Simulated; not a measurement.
# SiB: the cost of one run

Computed with an electronic-structure code (DFT r2SCAN, scalar-relativistic, plane waves, PAW, unless a step's input says otherwise).

1 further run of the same task is left out (set aside as unsound or not needed).

## 1. The system as given

The structure is hexagonal, space group P6_3mc (No. 186). Conventional cell: a = 3.075 Å, b = 3.075 Å, c = 5.048 Å, α = 90.00°, β = 90.00°, γ = 120.00°. Si (site symmetry 3m) has 4 C at 1.88 to 1.90 Å as nearest neighbours. Around C (site symmetry 3m) lie 4 Si at 1.88 to 1.90 Å.

Coordinates:

```
Si C
1.0
     3.07530    0.00000    0.00000
    -1.53765    2.66329    0.00000
     0.00000    0.00000    5.04834
Si C
2 2
Direct
  0.33333 0.66667 0.49960
  0.66667 0.33333 0.99960
  0.33333 0.66667 0.87540
  0.66667 0.33333 0.37540
```

It goes back to an entry of the Materials Project.

This cell was relaxed beforehand with the same method: volume 10.34 Å³/atom, gap on the mesh 2.65 eV.

## 2. Swap C → B

The start of SiB: fractional positions of relaxed SiC, cell scaled by 1.027, a guess from tabulated radii.

## 3. A first look at the start (SiB)

File input.yaml:

```yaml
crystal:
  lattice:
    - [3.1580669774, 0.0, 0.0]
    - [-1.5790334887, 2.7349662293, 0.0]
    - [0.0, 0.0, 5.1842134414]
  atoms:
    - { symbol: Si, position: [0.3333333333, 0.6666666667, 0.4996013828] }
    - { symbol: Si, position: [0.6666666667, 0.3333333333, 0.9996013828] }
    - { symbol: B, position: [0.3333333333, 0.6666666667, 0.8753986172] }
    - { symbol: B, position: [0.6666666667, 0.3333333333, 0.3753986172] }
basis:
  ecutwfc: 500
kpoints:
  mp_grid: { grid: [6, 6, 4] }
hamiltonian:
  xc: r2scan
scf:
  occupations: { method: gaussian, width: 0.1 }
output:
  forces: true
  stress: true
  eigenvalues: true
```

Started as:

```
$ dft run input.yaml --threads 1 --pin off --max-ram 2560MiB --backend cpu --events-out ev --progress --plain --runs-dir out
```

**Question.** How long does this run take on 1 thread of Intel Xeon at 2.50GHz (Skylake/Cascade Lake), shared host, and how much memory does it need?

About 5.8 s, with a peak of 0.41 GiB.
